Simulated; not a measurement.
# HgPd: the cost of one run

Method: DFT PBE, scalar-relativistic, plane waves, PAW.

1 further run of the same task is left out (set aside as unsound or not needed).

**1. The structure to begin with**

The structure is tetragonal, space group P4/mmm (No. 123). The conventional cell has a = 2.901 Å, b = 2.901 Å, c = 3.430 Å, α = 90.00°, β = 90.00°, γ = 90.00°. Zn (site symmetry 4/mmm) has 8 Pd at 2.67 Å and 4 Zn at 2.90 Å as nearest neighbours. Pd (site symmetry 4/mmm) has 8 Zn at 2.67 Å and 4 Pd at 2.90 Å as nearest neighbours.

Coordinates:

```cif
data_structure
_symmetry_space_group_name_H-M 'P4/mmm'
_symmetry_Int_Tables_number 123
_cell_length_a 2.9011
_cell_length_b 2.9011
_cell_length_c 3.4295
_cell_angle_alpha 90.000
_cell_angle_beta 90.000
_cell_angle_gamma 90.000
_cell_volume 28.86
loop_
_atom_site_label
_atom_site_type_symbol
_atom_site_symmetry_multiplicity
_atom_site_Wyckoff_symbol
_atom_site_fract_x
_atom_site_fract_y
_atom_site_fract_z
_atom_site_occupancy
Zn1 Zn 1 d 0.50000 0.50000 0.50000 1
Pd1 Pd 1 a 0.00000 0.00000 0.00000 1
```

It goes back to an entry of the Materials Project, which need not be the stable form.

It is the result of an earlier relaxation at this level (volume 14.43 Å³/atom; gap on the mesh: none (metal)).

**2. The substitution Zn → Hg**

HgPd starts from the relaxed positions of ZnPd, with all lengths scaled by 1.026, a guess from tabulated radii.

**3. A first look at the start (HgPd)**

File input.yaml:

```yaml
crystal:
  lattice:
    - [2.9754726792, 0.0, 0.0]
    - [0.0, 2.9754726792, 0.0]
    - [0.0, 0.0, 3.5174593117]
  atoms:
    - { symbol: Hg, position: [0.5, 0.5, 0.5] }
    - { symbol: Pd, position: [0.0, 0.0, 0.0] }
basis:
  ecutwfc: 420
kpoints:
  mp_grid: { grid: [6, 6, 6] }
hamiltonian:
  xc: pbe
scf:
  occupations: { method: gaussian, width: 0.1 }
output:
  forces: true
  stress: true
  eigenvalues: true
```

Q: Estimate wall time and peak memory on 1 thread of an Arm CPU, shared host.

About 1.9 s, with a peak of 0.29 GiB.
